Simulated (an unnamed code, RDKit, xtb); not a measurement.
# Isomers of C4H6N2O2, a sample narrowed down, part 2 of 2

A sample of isomers of C4H6N2O2 is drawn. Aim: find which of them has the lowest free energy at 298.15 K, then its properties. The sample is small against all isomers, and the most stable one of this formula need not be in it.

xtb, the unnamed code and PySCF; isolated molecules. Earlier steps stand in the parts before.

## (10) c158c at MP2/def2-TZVPP

File input.yaml:

```yaml
basis:
  gaussian: {orbitals: def2-TZVPP}
crystal:
  periodic: [false, false, false]
  atoms:
    - {symbol: C, position_ang: [-0.775671, -1.319427, -1.875888]}
    - {symbol: C, position_ang: [-0.529074, -0.913561, -0.463062]}
    - {symbol: C, position_ang: [-1.577544, -0.463099, 0.250755]}
    - {symbol: C, position_ang: [-0.524829, 0.027435, 2.444367]}
    - {symbol: N, position_ang: [0.335119, -1.767277, -2.535762]}
    - {symbol: "N", position_ang: [-1.589336, -0.032723, 1.572830]}
    - {symbol: O, position_ang: [-1.873161, -1.262752, -2.413025]}
    - {symbol: O, position_ang: [0.613304, -0.292094, 2.191641]}
    - {symbol: H, position_ang: [1.244318, -1.813217, -2.096960]}
    - {symbol: H, position_ang: [0.236042, -2.057230, -3.500677]}
    - {symbol: H, position_ang: [0.466185, -0.980197, -0.025100]}
    - {symbol: H, position_ang: [-2.550689, -0.421013, -0.248409]}
    - {symbol: H, position_ang: [-2.482713, 0.273680, 1.942444]}
    - {symbol: H, position_ang: [-0.839747, 0.416754, 3.442834]}
magnetization: {spin_polarized: false, initial_magnetization: 0}
correlation: {method: mp2, frozen_orbitals: {C: 1, H: 0, O: 1, "N": 1}}
```

The run is started by

```
$ dft run input.yaml --threads 4 --pin off --max-ram 7830MiB --events-out events.jsonl --progress --plain --runs-dir runs
```

The log of the run:

```text
Warning: RAYON_NUM_THREADS=4 ignored (pool sized by the plan → 4); use --threads N
Functional definition: HF
  name "HF"
  exchange = exact_x
  correlation = 0
2047 factors; integrals over basis functions are off by at most 1.0e-3 eV
mean field evaluation 1: about -11251.7160 eV, gradient 5.8e1 eV
mean field evaluation 2: about -11252.1537 eV, gradient 5.8e1 eV
mean field evaluation 4: about -11259.1537 eV, gradient 7.0e0 eV
mean field evaluation 8: about -11259.3119 eV, gradient 6.5e-1 eV
mean field evaluation 16: about -11259.3152 eV, gradient 5.9e-6 eV
mean field -11259.31516569 eV, -413.7722005012 hartree, gradient 5.9e-6 eV, S^2 0.000000; 0 other end points of the search recorded, 0 dependent functions left out
8 core orbitals not correlated: weight in the atoms' cores, before any rotation towards them, 1.000 or more for the frozen orbitals, at most 0.000 for the correlated occupied ones
reference -11259.31516569 eV, -413.7722005012 hartree; 22, 22 occupied and 302, 302 virtual orbitals, 2047 factors
second order -40.75129717 eV of doubles, -0.00000000 eV of singles
Total energy: -11300.06646286 eV, -415.2697830499 hartree
```

Run time: 7.8 s. Hardware: 4 threads of Arm Neoverse V2, shared host; peak memory 1.1 GiB.

## (11) c670a at CCSD(T)/def2-SVP

File input.yaml:

```yaml
crystal:
  periodic: [false, false, false]
  atoms:
    - {symbol: C, position_ang: [-1.904541, -1.186906, 0.876667]}
    - {symbol: C, position_ang: [-0.604605, -0.870636, 0.723947]}
    - {symbol: C, position_ang: [0.429063, -3.099001, 1.108758]}
    - {symbol: C, position_ang: [-0.072521, 0.514299, 0.403723]}
    - {symbol: "N", position_ang: [0.465981, -1.760579, 0.832736]}
    - {symbol: "N", position_ang: [-0.968024, 1.522084, 0.270790]}
    - {symbol: O, position_ang: [-0.565859, -3.760999, 1.314290]}
    - {symbol: O, position_ang: [1.133437, 0.684680, 0.275057]}
    - {symbol: H, position_ang: [-2.682106, -0.429231, 0.771702]}
    - {symbol: H, position_ang: [-2.206627, -2.207147, 1.106214]}
    - {symbol: H, position_ang: [1.367037, -1.307351, 0.674424]}
    - {symbol: H, position_ang: [1.456858, -3.535724, 1.125696]}
    - {symbol: H, position_ang: [-1.962683, 1.397141, 0.386312]}
    - {symbol: H, position_ang: [-0.608278, 2.444754, 0.059987]}
basis:
  gaussian: {orbitals: def2-SVP}
correlation: {method: ccsd_t, frozen_orbitals: {C: 1, H: 0, O: 1, "N": 1}}
```

The run is started by

```
$ dft run input.yaml --threads 4 --pin off --max-ram 7830MiB --events-out events.jsonl --progress --plain --runs-dir runs
```

The log of the run, cut to the lines that bear on the results:

```text
Warning: RAYON_NUM_THREADS=4 ignored (pool sized by the plan → 4); use --threads N
Functional definition: HF
  name "HF"
[...]
1437 factors; integrals over basis functions are off by at most 1.5e-3 eV
[...]
mean field -11246.12019576 eV, -413.2872943000 hartree, gradient 1.3e-6 eV, S^2 0.000000; 0 other end points of the search recorded, 0 dependent functions left out; unrestricted orbitals would lower it
8 core orbitals not correlated: weight in the atoms' cores, before any rotation towards them, 1.000 or more for the frozen orbitals, at most 0.000 for the correlated occupied ones
reference -11246.12019576 eV, -413.2872943000 hartree; 22, 22 occupied and 112, 112 virtual orbitals, 1437 factors
second order -32.95406179 eV of doubles, -0.00000000 eV of singles
cycle   1  -32.91179700 eV  change    4.2e-2 eV  update   1.6e-1
[...]
cycle  10  -34.07603003 eV  change   -4.9e-5 eV  update   2.6e-5
perturbative correction -1.23548710 eV, -0.0454033136 hartree
Total energy: -11281.43171288 eV, -414.5849686194 hartree
```

Wall time 33 s (4 threads of Arm Neoverse V2, shared host); peak memory 1.3 GiB.

For c670a the log finds that unrestricted Hartree-Fock orbitals lie lower, a sign to watch the closed-shell reference there.

## (12) Free energies and the winner

Energies in kcal/mol from c670a; G adds the thermal terms to the CCSD(T)/def2-SVP + MP2/def2-TZVPP - MP2/def2-SVP energy. The columns left of the relaxed level are at the tight-binding geometries.

| label | SMILES | spin | GFN2-xTB | HF/STO-3G | r2SCAN-D4/def2-SVP | B3LYP/def2-SVP | HF/def2-SVP | MP2/def2-SVP | CCSD(T)/def2-SVP + MP2/def2-TZVPP - MP2/def2-SVP | G | share at equilibrium | T1 |
| --- | --- | --- | --- | --- | --- | --- | --- | --- | --- | --- | --- | --- |
| c670a | C=C(NC=O)C(N)=O | singlet | 0.0 | 0.0 | 0.0 | 0.0 | 0.0 | 0.0 | 0.0 | 0.0 | 60.2 % | 0.017 |
| c158c | NC(=O)/C=C/NC=O | singlet | -0.2 | -2.4 | 0.3 | -0.5 | -2.6 | 0.1 | 0.4 | 0.2 | 39.8 % | 0.017 |
| c284a | COc1nnc(C)o1 | singlet | -11.6 | -49.9 | 39.2 | 38.9 | 40.8 | 37.3 | 34.1 | 35.5 | < 0.1 % | 0.013 |

Lowest found: c670a, `C=C(NC=O)C(N)=O`, a singlet. Bond lengths: C1–C2 1.347 Å, C2–C4 1.518 Å, C2–N5 1.396 Å, C3–N5 1.367 Å, C4–N6 1.355 Å, C3–O7 1.213 Å, C4–O8 1.225 Å, C1–H9 1.091 Å, C1–H10 1.089 Å, N5–H11 1.021 Å, C3–H12 1.117 Å, N6–H13 1.009 Å, N6–H14 1.013 Å. Some angles: C1–C2–C4 125.2°, C1–C2–N5 125.6°, C4–C2–N5 109.2°, C2–C4–N6 117.9°, C2–C4–O8 119.6°, N6–C4–O8 122.5°, C2–N5–C3 128.2°, N5–C3–O7 126.2°, C2–C1–H9 120.9°, C2–C1–H10 120.8°.

```xyz
14

C    -1.9045   -1.1869    0.8767
C    -0.6046   -0.8706    0.7239
C     0.4291   -3.0990    1.1088
C    -0.0725    0.5143    0.4037
N     0.4660   -1.7606    0.8327
N    -0.9680    1.5221    0.2708
O    -0.5659   -3.7610    1.3143
O     1.1334    0.6847    0.2751
H    -2.6821   -0.4292    0.7717
H    -2.2066   -2.2071    1.1062
H     1.3670   -1.3074    0.6744
H     1.4569   -3.5357    1.1257
H    -1.9627    1.3971    0.3863
H    -0.6083    2.4448    0.0600
```

## (13) What came out

The summary covers parts 1 to 2.

| quantity | value |
| --- | --- |
| lowest structure found | C=C(NC=O)C(N)=O, singlet |
| next finalist | NC(=O)/C=C/NC=O, singlet, 0.2 kcal/mol higher in G |
| share at equilibrium, among the finalists | 60.2 % |
| funnel | 22 starts, 22 minima at GFN2-xTB, 11 screening runs, 3 relaxed, 3 ranked |

What this shows: The search ends on `C=C(NC=O)C(N)=O`. Its margin of 0.2 kcal/mol is inside the likely error of CCSD(T)/def2-SVP + MP2/def2-TZVPP - MP2/def2-SVP with harmonic terms (about 1.5 kcal/mol), so the order of the first two is not settled. r2SCAN-D4/def2-SVP and MP2/def2-SVP already put its bonding pattern lowest among the structures in one piece; GFN2-xTB favours the singlet COc1nnc(C)o1; HF/STO-3G favours the singlet COc1nc(C)no1 (c223a, not a finalist); B3LYP/def2-SVP and HF/def2-SVP favour the singlet NC(=O)/C=C/NC=O. 4 minima inside the window were never screened. Lowest found is not proven lowest: the search is finite, and each finalist counts with one conformer. Only 8 drawn patterns were tried, so whole families of isomers are missing, and the result ranks this sample alone. The lowest isomer need not be the one that is made and kept in a bottle, which depends on barriers.
